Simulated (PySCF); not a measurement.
# CH3BF4Ge: core binding energies at several levels of theory

Aim: compute the core binding energies of CH3BF4Ge (`F[B](F)[GeH2][CH](F)F`) at several levels, and see how far they spread and what each costs.

The runs use PySCF 2.14.0, with density-fitted response routines of our own; the level of theory stands in each step. All values are computed, except where a source is named. Atoms count from 0, in the outputs and in this text.

### Step 1. The starting structure

10 atoms, charge 0, multiplicity 1; geometry from: GFN2-xTB. The atoms were then displaced at random by about 0.01 Å, so the start is not that level's minimum.

Bonds of the start (Å): F0–B1 1.31, B1–F2 1.31, B1–Ge3 2.00, Ge3–C4 2.04, C4–F5 1.36, C4–F6 1.37, Ge3–H7 1.49, Ge3–H8 1.52, C4–H9 1.08.

### Step 2. Geometry optimisation at PBE0-D3(BJ)/def2-SVP

The job: settings as JSON, then the geometry in Å.

```
{"job": {"xc": "PBE0", "basis": "def2-SVP", "d3": "d3bj", "grid": 1, "shake": 0.01, "kind": "geom"}, "charge": 0, "multiplicity": 1}
F      2.499560     1.431400     0.585320
B      1.769260     0.631690    -0.156270
F      2.074690     0.630560    -1.433980
Ge     0.309300    -0.525160     0.573910
C     -1.427170    -0.101090    -0.418160
F     -2.497100    -0.572510     0.270580
F     -1.559280     1.259500    -0.437060
H      0.456920    -2.000170     0.390500
H     -0.067330    -0.321050     2.037200
H     -1.508400    -0.454090    -1.433080
```

The run is started by

```console
> OMP_NUM_THREADS=1 python probes_run.py task.json out
```

This one command runs all jobs of the session in turn.

Standard output:

```text
step   0  E = -2539.89642147  max force = 0.036354
step   1  E = -2539.90113992  max force = 0.007652
step   2  E = -2539.90156540  max force = 0.002203
step   3  E = -2539.90159952  max force = 0.002943
step   4  E = -2539.90169102  max force = 0.001311
step   5  E = -2539.90172706  max force = 0.000748
step   6  E = -2539.90174780  max force = 0.000591
step   7  E = -2539.90176373  max force = 0.000543
step   8  E = -2539.90177000  max force = 0.000349
optimisation converged
```

Run time: 74 s. Hardware: 1 thread of Arm Neoverse V1, shared host; peak memory 0.54 GiB.

Along the way:

```
step  energy from step 0 (eV)  largest force component (eV/Å)
   0                   0.0000                          1.8694
   1                  -0.1284                          0.3935
   2                  -0.1400                          0.1133
   3                  -0.1409                          0.1513
   4                  -0.1434                          0.0674
   5                  -0.1444                          0.0385
   6                  -0.1449                          0.0304
   7                  -0.1454                          0.0279
   8                  -0.1455                          0.0179
```

Distances of close pairs at the start and the end, largest changes first:

```
  bond  before (Å)  after (Å)  change (Å)
B1–Ge3       2.001      2.071      +0.070
Ge3–C4       2.044      1.993      -0.051
Ge3–H7       1.494      1.538      +0.045
 C4–H9       1.078      1.106      +0.028
Ge3–H8       1.525      1.533      +0.009
 C4–F6       1.367      1.360      -0.008
 C4–F5       1.357      1.352      -0.005
 B1–F2       1.314      1.318      +0.004
```

The end geometry stands in the next job.

```
                         at the end point                value
  point group (found at 0.08 Å tolerance)                   C1
rotational constants (GHz, main isotopes)  2.828, 1.030, 0.901
                        dipole moment (D)                 1.55
```

### Step 3. Core holes by ΔSCF: SCAN, X2C

The job: settings as JSON, then the geometry in Å.

```
{"job": {"kind": "xps"}, "charge": 0, "multiplicity": 1}
F      2.637772     1.119100     0.398942
B      1.801057     0.361954    -0.276265
F      2.007157     0.241112    -1.572480
Ge     0.184625    -0.588723     0.602699
C     -1.429454     0.143056    -0.309992
F     -2.556522    -0.206279     0.350436
F     -1.345033     1.500023    -0.315656
H      0.221391    -2.105890     0.350899
H      0.055387    -0.298217     2.102578
H     -1.525649    -0.193167    -1.358779
```

Level: delta-SCF UKS SCAN, pcX-2 on the ionised atom, pcseg-1 elsewhere, spin-free X2C.

Standard output:

```text
ground state, core basis on atom 0 (F), 157 functions
  cycle   1  E = -2558.29833202  |g| = 8.57e-01
  cycle   2  E = -2558.01574583  |g| = 1.60e+00
  cycle   3  E = -2558.40816111  |g| = 7.59e-02
  cycle   4  E = -2558.40854308  |g| = 6.78e-02
  cycle   5  E = -2558.40920272  |g| = 8.47e-03
  cycle   6  E = -2558.40921374  |g| = 4.18e-03
  cycle   7  E = -2558.40921773  |g| = 1.58e-03
  cycle   8  E = -2558.40921717  |g| = 3.39e-04
  E(ground) = -2558.52895476 Eh
hole in F 1s of atom 0
  cycle   1  E = -2532.01567833  |g| = 2.58e+00
  cycle   2  E = -2531.36124231  |g| = 2.29e+00
  cycle   3  E = -2532.60146440  |g| = 7.23e-01
  cycle   4  E = -2532.80389557  |g| = 4.57e-01
  cycle   5  E = -2532.89467243  |g| = 1.40e-01
  cycle   6  E = -2532.89968868  |g| = 6.31e-02
  cycle   7  E = -2532.90133129  |g| = 1.36e-02
  cycle   8  E = -2532.90143101  |g| = 3.21e-03
  cycle   9  E = -2532.90143393  |g| = 1.16e-03
  cycle  10  E = -2532.90143612  |g| = 6.30e-04
  cycle  11  E = -2532.90143618  |g| = 1.42e-04
  E(ion) = -2533.02931940 Eh   <S^2> = 0.7565   hole on atom = 1.000   binding energy = 693.880 eV
ground state, core basis on atom 1 (B), 157 functions
  cycle   1  E = -2558.36420727  |g| = 1.22e-01
  cycle   2  E = -2558.35977265  |g| = 2.02e-01
  cycle   3  E = -2558.36623087  |g| = 1.27e-02
  cycle   4  E = -2558.36623310  |g| = 1.22e-02
  cycle   5  E = -2558.36625804  |g| = 1.45e-03
  cycle   6  E = -2558.36625922  |g| = 2.54e-04
  E(ground) = -2558.48548619 Eh
hole in B 1s of atom 1
  cycle   1  E = -2550.62930902  |g| = 1.16e+00
  cycle   2  E = -2548.56317509  |g| = 2.06e+00
  cycle   3  E = -2550.83152549  |g| = 5.90e-01
  cycle   4  E = -2550.99330266  |g| = 2.83e-01
  cycle   5  E = -2551.01434062  |g| = 1.50e-01
  cycle   6  E = -2551.02234999  |g| = 4.48e-02
  cycle   7  E = -2551.02284844  |g| = 2.74e-02
  cycle   8  E = -2551.02319021  |g| = 1.27e-02
  cycle   9  E = -2551.02327919  |g| = 8.56e-03
  cycle  10  E = -2551.02333355  |g| = 3.32e-03
  cycle  11  E = -2551.02333845  |g| = 2.79e-03
  cycle  12  E = -2551.02334289  |g| = 1.11e-03
  cycle  13  E = -2551.02334334  |g| = 5.08e-04
  cycle  14  E = -2551.02334275  |g| = 1.92e-04
  E(ion) = -2551.14549012 Eh   <S^2> = 0.8691   hole on atom = 1.000   binding energy = 199.731 eV
ground state, core basis on atom 4 (C), 157 functions
  cycle   1  E = -2558.37336787  |g| = 6.15e-02
  cycle   2  E = -2558.37324117  |g| = 4.00e-02
  cycle   3  E = -2558.37332312  |g| = 3.24e-02
  cycle   4  E = -2558.37348814  |g| = 2.09e-03
  cycle   5  E = -2558.37349012  |g| = 9.23e-04
  cycle   6  E = -2558.37349190  |g| = 1.59e-04
  E(ground) = -2558.49049485 Eh
hole in C 1s of atom 4
  cycle   1  E = -2546.96084115  |g| = 1.50e+00
  cycle   2  E = -2541.53850016  |g| = 3.32e+00
  cycle   3  E = -2547.17867817  |g| = 8.95e-01
  cycle   4  E = -2547.42730137  |g| = 5.41e-01
  cycle   5  E = -2547.51283340  |g| = 1.65e-01
  cycle   6  E = -2547.52187536  |g| = 5.22e-02
  cycle   7  E = -2547.52263502  |g| = 2.42e-02
  cycle   8  E = -2547.52282917  |g| = 6.74e-03
  cycle   9  E = -2547.52285117  |g| = 3.21e-03
  cycle  10  E = -2547.52285476  |g| = 1.62e-03
  cycle  11  E = -2547.52285706  |g| = 5.10e-04
  cycle  12  E = -2547.52285676  |g| = 1.95e-04
  E(ion) = -2547.64199158 Eh   <S^2> = 0.7729   hole on atom = 1.000   binding energy = 295.203 eV
ground state, core basis on atom 5 (F), 157 functions
  cycle   1  E = -2558.40936915  |g| = 1.18e-01
  cycle   2  E = -2558.40894063  |g| = 6.86e-02
  cycle   3  E = -2558.40898979  |g| = 6.69e-02
  cycle   4  E = -2558.40958990  |g| = 5.76e-03
  cycle   5  E = -2558.40959766  |g| = 6.91e-04
  cycle   6  E = -2558.40959682  |g| = 2.59e-04
  E(ground) = -2558.52916463 Eh
hole in F 1s of atom 5
  cycle   1  E = -2532.03360963  |g| = 2.58e+00
  cycle   2  E = -2531.47990003  |g| = 2.36e+00
  cycle   3  E = -2532.69484210  |g| = 6.83e-01
  cycle   4  E = -2532.83558180  |g| = 4.80e-01
  cycle   5  E = -2532.92044833  |g| = 1.23e-01
  cycle   6  E = -2532.92515087  |g| = 4.46e-02
  cycle   7  E = -2532.92591221  |g| = 8.96e-03
  cycle   8  E = -2532.92593822  |g| = 4.86e-03
  cycle   9  E = -2532.92594568  |g| = 2.20e-03
  cycle  10  E = -2532.92594794  |g| = 3.18e-04
  E(ion) = -2533.05152442 Eh   <S^2> = 0.7572   hole on atom = 1.000   binding energy = 693.282 eV
```

Wall time 26 s (1 thread of Arm Neoverse V1, shared host); peak memory 0.54 GiB.

The holes in one table. −ε is the ground-state orbital energy:

```
     hole  stands for                  environment          ΔSCF (eV)  −ε (eV)   ⟨S²⟩
F1s on F0      F0, F2         fluorine bonded to B             693.88    667.8  0.756
B1s on B1          B1      boron bonded to 2 F, Ge  199.73 (doubtful)    183.6  0.869
C1s on C4          C4  sp3 CH bonded to 2 F and Ge             295.20    278.2  0.773
F1s on F5      F5, F6      fluorine of a CF2 group             693.28    667.3  0.757
```

Each hole run stands for the others of its class of like atoms.

Doubtful: the ion did not converge, its hole moved, or its ⟨S²⟩ is well above 0.75.

### Step 4. Core holes by ΔSCF: B3LYP, X2C

Settings changed since step 3:

```diff
@@ -1,2 +1,2 @@
-{"job": {"kind": "xps"}, "charge": 0, "multiplicity": 1}
+{"job": {"kind": "xps", "xc": "B3LYP"}, "charge": 0, "multiplicity": 1}
 F      2.637772     1.119100     0.398942
```

Level: delta-SCF UKS B3LYP, pcX-2 on the ionised atom, pcseg-1 elsewhere, spin-free X2C.

Standard output:

```text
ground state, core basis on atom 0 (F), 157 functions
  cycle   1  E = -2558.49243742  |g| = 8.56e-01
  cycle   2  E = -2558.29469656  |g| = 1.43e+00
  cycle   3  E = -2558.61184557  |g| = 4.73e-02
  cycle   4  E = -2558.61195398  |g| = 4.24e-02
  cycle   5  E = -2558.61221429  |g| = 5.98e-03
  cycle   6  E = -2558.61221802  |g| = 1.15e-03
  cycle   7  E = -2558.61222012  |g| = 3.99e-04
  E(ground) = -2558.61515993 Eh
hole in F 1s of atom 0
  cycle   1  E = -2532.22943502  |g| = 2.60e+00
  cycle   2  E = -2532.18286911  |g| = 2.12e+00
  cycle   3  E = -2533.06384187  |g| = 3.91e-01
  cycle   4  E = -2533.07618073  |g| = 3.45e-01
  cycle   5  E = -2533.12206409  |g| = 3.71e-02
  cycle   6  E = -2533.12244375  |g| = 1.69e-02
  cycle   7  E = -2533.12257977  |g| = 3.42e-03
  cycle   8  E = -2533.12258613  |g| = 9.50e-04
  cycle   9  E = -2533.12258791  |g| = 5.20e-04
  cycle  10  E = -2533.12258738  |g| = 8.53e-05
  E(ion) = -2533.12567563 Eh   <S^2> = 0.7544   hole on atom = 1.000   binding energy = 693.604 eV
ground state, core basis on atom 1 (B), 157 functions
  cycle   1  E = -2558.56420051  |g| = 7.65e-02
  cycle   2  E = -2558.56309538  |g| = 1.09e-01
  cycle   3  E = -2558.56496943  |g| = 7.41e-03
  cycle   4  E = -2558.56497465  |g| = 5.11e-03
  cycle   5  E = -2558.56497841  |g| = 5.97e-04
  cycle   6  E = -2558.56498135  |g| = 8.66e-05
  E(ground) = -2558.56831687 Eh
hole in B 1s of atom 1
  cycle   1  E = -2550.81382141  |g| = 1.16e+00
  cycle   2  E = -2549.00814019  |g| = 1.93e+00
  cycle   3  E = -2551.04052620  |g| = 5.46e-01
  cycle   4  E = -2551.19274374  |g| = 2.01e-01
  cycle   5  E = -2551.20652190  |g| = 9.59e-02
  cycle   6  E = -2551.20914478  |g| = 3.84e-02
  cycle   7  E = -2551.20970211  |g| = 1.01e-02
  cycle   8  E = -2551.20975743  |g| = 4.71e-03
  cycle   9  E = -2551.20976949  |g| = 2.03e-03
  cycle  10  E = -2551.20977519  |g| = 9.12e-04
  cycle  11  E = -2551.20977803  |g| = 6.12e-04
  cycle  12  E = -2551.20977811  |g| = 4.21e-04
  E(ion) = -2551.21312342 Eh   <S^2> = 0.7769   hole on atom = 1.000   binding energy = 200.145 eV
ground state, core basis on atom 4 (C), 157 functions
  cycle   1  E = -2558.56931368  |g| = 5.45e-02
  cycle   2  E = -2558.56902501  |g| = 5.63e-02
  cycle   3  E = -2558.56954596  |g| = 1.52e-02
  cycle   4  E = -2558.56958344  |g| = 2.43e-03
  cycle   5  E = -2558.56958209  |g| = 4.95e-04
  E(ground) = -2558.57293491 Eh
hole in C 1s of atom 4
  cycle   1  E = -2547.16350310  |g| = 1.51e+00
  cycle   2  E = -2544.63962388  |g| = 2.63e+00
  cycle   3  E = -2547.61735156  |g| = 4.51e-01
  cycle   4  E = -2547.70305677  |g| = 2.35e-01
  cycle   5  E = -2547.71703891  |g| = 1.07e-01
  cycle   6  E = -2547.72072086  |g| = 1.70e-02
  cycle   7  E = -2547.72081276  |g| = 8.54e-03
  cycle   8  E = -2547.72083870  |g| = 2.94e-03
  cycle   9  E = -2547.72084158  |g| = 8.17e-04
  cycle  10  E = -2547.72084296  |g| = 5.93e-04
  cycle  11  E = -2547.72084451  |g| = 2.32e-04
  E(ion) = -2547.72418770 Eh   <S^2> = 0.7624   hole on atom = 1.000   binding energy = 295.209 eV
ground state, core basis on atom 5 (F), 157 functions
  cycle   1  E = -2558.61153820  |g| = 8.56e-02
  cycle   2  E = -2558.61123514  |g| = 6.06e-02
  cycle   3  E = -2558.61155847  |g| = 3.80e-02
  cycle   4  E = -2558.61176191  |g| = 1.97e-03
  cycle   5  E = -2558.61175975  |g| = 8.22e-04
  cycle   6  E = -2558.61176153  |g| = 5.97e-05
  E(ground) = -2558.61530802 Eh
hole in F 1s of atom 5
  cycle   1  E = -2532.24679409  |g| = 2.60e+00
  cycle   2  E = -2532.08333285  |g| = 2.21e+00
  cycle   3  E = -2533.07237282  |g| = 4.50e-01
  cycle   4  E = -2533.09893782  |g| = 3.64e-01
  cycle   5  E = -2533.14602392  |g| = 4.52e-02
  cycle   6  E = -2533.14667723  |g| = 1.65e-02
  cycle   7  E = -2533.14679636  |g| = 2.98e-03
  cycle   8  E = -2533.14680019  |g| = 1.00e-03
  cycle   9  E = -2533.14680145  |g| = 5.50e-04
  cycle  10  E = -2533.14680156  |g| = 9.79e-05
  E(ion) = -2533.15028029 Eh   <S^2> = 0.7550   hole on atom = 1.000   binding energy = 692.939 eV
```

It took 47 s on 1 thread of Arm Neoverse V1, shared host; peak memory 0.67 GiB.

The holes in one table. −ε is the ground-state orbital energy:

```
     hole  stands for                  environment  ΔSCF (eV)  −ε (eV)   ⟨S²⟩
F1s on F0      F0, F2         fluorine bonded to B     693.60    673.2  0.754
B1s on B1          B1      boron bonded to 2 F, Ge     200.15    187.2  0.777
C1s on C4          C4  sp3 CH bonded to 2 F and Ge     295.21    281.5  0.762
F1s on F5      F5, F6      fluorine of a CF2 group     692.94    672.7  0.755
```

Each hole run stands for the others of its class of like atoms.

### Step 5. Core holes by ΔSCF: PBE0, X2C

Settings changed since step 4:

```diff
@@ -1,2 +1,2 @@
-{"job": {"kind": "xps", "xc": "B3LYP"}, "charge": 0, "multiplicity": 1}
+{"job": {"kind": "xps", "xc": "PBE0"}, "charge": 0, "multiplicity": 1}
 F      2.637772     1.119100     0.398942
```

With the program's defaults for keys left out, this is: delta-SCF UKS PBE0, pcX-2 on the ionised atom, pcseg-1 elsewhere, spin-free X2C.

Standard output:

```text
ground state, core basis on atom 0 (F), 157 functions
  cycle   1  E = -2557.71805467  |g| = 8.05e-01
  cycle   2  E = -2557.58428171  |g| = 1.24e+00
  cycle   3  E = -2557.82750036  |g| = 3.97e-02
  cycle   4  E = -2557.82762175  |g| = 3.11e-02
  cycle   5  E = -2557.82776413  |g| = 6.79e-03
  cycle   6  E = -2557.82776981  |g| = 6.77e-04
  cycle   7  E = -2557.82777075  |g| = 2.00e-04
  E(ground) = -2557.82997483 Eh
hole in F 1s of atom 0
  cycle   1  E = -2531.46397625  |g| = 2.60e+00
  cycle   2  E = -2531.55657348  |g| = 1.99e+00
  cycle   3  E = -2532.32229544  |g| = 3.34e-01
  cycle   4  E = -2532.33099310  |g| = 2.84e-01
  cycle   5  E = -2532.35985284  |g| = 2.52e-02
  cycle   6  E = -2532.36004621  |g| = 1.10e-02
  cycle   7  E = -2532.36010448  |g| = 2.31e-03
  cycle   8  E = -2532.36010739  |g| = 7.90e-04
  cycle   9  E = -2532.36010760  |g| = 3.91e-04
  E(ion) = -2532.36246322 Eh   <S^2> = 0.7550   hole on atom = 1.000   binding energy = 693.006 eV
ground state, core basis on atom 1 (B), 157 functions
  cycle   1  E = -2557.77948851  |g| = 9.22e-02
  cycle   2  E = -2557.77831824  |g| = 1.18e-01
  cycle   3  E = -2557.78051378  |g| = 9.84e-03
  cycle   4  E = -2557.78052223  |g| = 5.22e-03
  cycle   5  E = -2557.78052827  |g| = 3.33e-04
  E(ground) = -2557.78299425 Eh
hole in B 1s of atom 1
  cycle   1  E = -2550.05419710  |g| = 1.17e+00
  cycle   2  E = -2548.40690150  |g| = 1.83e+00
  cycle   3  E = -2550.27881688  |g| = 5.42e-01
  cycle   4  E = -2550.43313878  |g| = 1.79e-01
  cycle   5  E = -2550.44571450  |g| = 8.60e-02
  cycle   6  E = -2550.44791324  |g| = 3.51e-02
  cycle   7  E = -2550.44837037  |g| = 1.04e-02
  cycle   8  E = -2550.44843569  |g| = 4.74e-03
  cycle   9  E = -2550.44845263  |g| = 2.39e-03
  cycle  10  E = -2550.44846508  |g| = 1.11e-03
  cycle  11  E = -2550.44846957  |g| = 6.82e-04
  cycle  12  E = -2550.44847174  |g| = 4.46e-04
  E(ion) = -2550.45095447 Eh   <S^2> = 0.7873   hole on atom = 1.000   binding energy = 199.515 eV
ground state, core basis on atom 4 (C), 157 functions
  cycle   1  E = -2557.78554693  |g| = 6.66e-02
  cycle   2  E = -2557.78537184  |g| = 4.87e-02
  cycle   3  E = -2557.78569277  |g| = 2.40e-02
  cycle   4  E = -2557.78579152  |g| = 2.10e-03
  cycle   5  E = -2557.78579257  |g| = 3.93e-04
  E(ground) = -2557.78833780 Eh
hole in C 1s of atom 4
  cycle   1  E = -2546.40019594  |g| = 1.51e+00
  cycle   2  E = -2544.67838915  |g| = 2.35e+00
  cycle   3  E = -2546.88498404  |g| = 3.76e-01
  cycle   4  E = -2546.95063101  |g| = 1.25e-01
  cycle   5  E = -2546.95462323  |g| = 7.36e-02
  cycle   6  E = -2546.95635966  |g| = 1.38e-02
  cycle   7  E = -2546.95643543  |g| = 5.60e-03
  cycle   8  E = -2546.95645304  |g| = 2.94e-03
  cycle   9  E = -2546.95645839  |g| = 8.93e-04
  cycle  10  E = -2546.95645849  |g| = 5.17e-04
  cycle  11  E = -2546.95645946  |g| = 2.04e-04
  E(ion) = -2546.95900810 Eh   <S^2> = 0.7670   hole on atom = 1.000   binding energy = 294.681 eV
ground state, core basis on atom 5 (F), 157 functions
  cycle   1  E = -2557.82716520  |g| = 1.12e-01
  cycle   2  E = -2557.82694405  |g| = 5.52e-02
  cycle   3  E = -2557.82705616  |g| = 4.85e-02
  cycle   4  E = -2557.82739569  |g| = 1.67e-03
  cycle   5  E = -2557.82739913  |g| = 7.40e-04
  cycle   6  E = -2557.82739588  |g| = 6.66e-05
  E(ground) = -2557.83011646 Eh
hole in F 1s of atom 5
  cycle   1  E = -2531.48034797  |g| = 2.60e+00
  cycle   2  E = -2531.46395908  |g| = 2.08e+00
  cycle   3  E = -2532.33109939  |g| = 3.91e-01
  cycle   4  E = -2532.35074709  |g| = 3.04e-01
  cycle   5  E = -2532.38296108  |g| = 3.15e-02
  cycle   6  E = -2532.38328206  |g| = 1.08e-02
  cycle   7  E = -2532.38333522  |g| = 2.22e-03
  cycle   8  E = -2532.38333780  |g| = 8.53e-04
  cycle   9  E = -2532.38333805  |g| = 4.37e-04
  E(ion) = -2532.38599877 Eh   <S^2> = 0.7556   hole on atom = 1.000   binding energy = 692.370 eV
```

Wall time 45 s (1 thread of Arm Neoverse V1, shared host); peak memory 0.68 GiB.

Binding energies by hole, beside the orbital energy of the ground state; the difference holds orbital relaxation and, for a density functional, its self-interaction error:

```
     hole  stands for                  environment  ΔSCF (eV)  −ε (eV)   ⟨S²⟩
F1s on F0      F0, F2         fluorine bonded to B     693.01    675.6  0.755
B1s on B1          B1      boron bonded to 2 F, Ge     199.51    188.2  0.787
C1s on C4          C4  sp3 CH bonded to 2 F and Ge     294.68    282.9  0.767
F1s on F5      F5, F6      fluorine of a CF2 group     692.37    675.2  0.756
```

Each hole run stands for the others of its class of like atoms.

(Continued in part 2 of 3.)
